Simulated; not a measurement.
**LiHg3: further runs on the relaxed cell**

Computed with an electronic-structure code (DFT PBE, scalar-relativistic, plane waves, PAW, unless a step's input says otherwise).

### 1 The structure to begin with

The structure is cubic, space group Fm-3m (No. 225). The conventional cell has a = 7.144 Å, b = 7.144 Å, c = 7.144 Å, α = 90.00°, β = 90.00°, γ = 90.00°. Li (site symmetry m-3m) has 8 Hg at 3.09 Å as nearest neighbours. Hg (site symmetry -43m) is surrounded by 4 Li at 3.09 Å and 4 Hg at 3.09 Å. Around Hg (site symmetry m-3m) lie 8 Hg at 3.09 Å.

Structure file:

```xyz
4
Lattice="0.0000 3.5718 3.5718 3.5718 0.0000 3.5718 3.5718 3.5718 0.0000" Properties=species:S:1:pos:R:3 pbc="T T T"
Li    0.0000    0.0000    0.0000
Hg    1.7859    1.7859    1.7859
Hg    5.3577    5.3577    5.3577
Hg    3.5718    3.5718    3.5718
```

It goes back to a database entry, which need not be the stable form.

It is the result of an earlier relaxation at this level (volume 22.78 Å³/atom; gap on the mesh: none (metal)).

### 2 The same geometry with HSE06

input.yaml reads:

```yaml
crystal:
  lattice:
    - [0.0, 3.5717756821, 3.5717756821]
    - [3.5717756821, 0.0, 3.5717756821]
    - [3.5717756821, 3.5717756821, 0.0]
  atoms:
    - { symbol: Li, position: [0.0, 0.0, 0.0] }
    - { symbol: Hg, position: [0.25, 0.25, 0.25] }
    - { symbol: Hg, position: [0.75, 0.75, 0.75] }
    - { symbol: Hg, position: [0.5, 0.5, 0.5] }
basis:
  ecutwfc: 420
kpoints:
  mp_grid: { grid: [6, 6, 6] }
  band_path:
    path:
      - [[0.0, 0.0, 0.0], [0.5, 0.0, 0.5], [0.625, 0.25, 0.625]]
      - [[0.375, 0.375, 0.75], [0.0, 0.0, 0.0], [0.5, 0.5, 0.5], [0.5, 0.25, 0.75], [0.5, 0.0, 0.5]]
    npoints: 4
hamiltonian:
  xc: hse06
scf:
  occupations: { method: gaussian, width: 0.1 }
output:
  forces: true
  stress: true
  eigenvalues: true
  populations: true
  dos: { projected: true, de: 0.02 }
  bader: false
  write_density: true
  write_potential: true
  elf: true
  volumetric_format: npy
```

The run is started by

```console
$ dft run input.yaml --threads 2 --pin off --max-ram 5120MiB --backend cpu --events-out ev --progress --plain --runs-dir out
```

Q: Estimate wall time and peak memory on 2 threads of Arm Neoverse V2, shared host.

About 7.8 min, with a peak of 2.5 GiB.
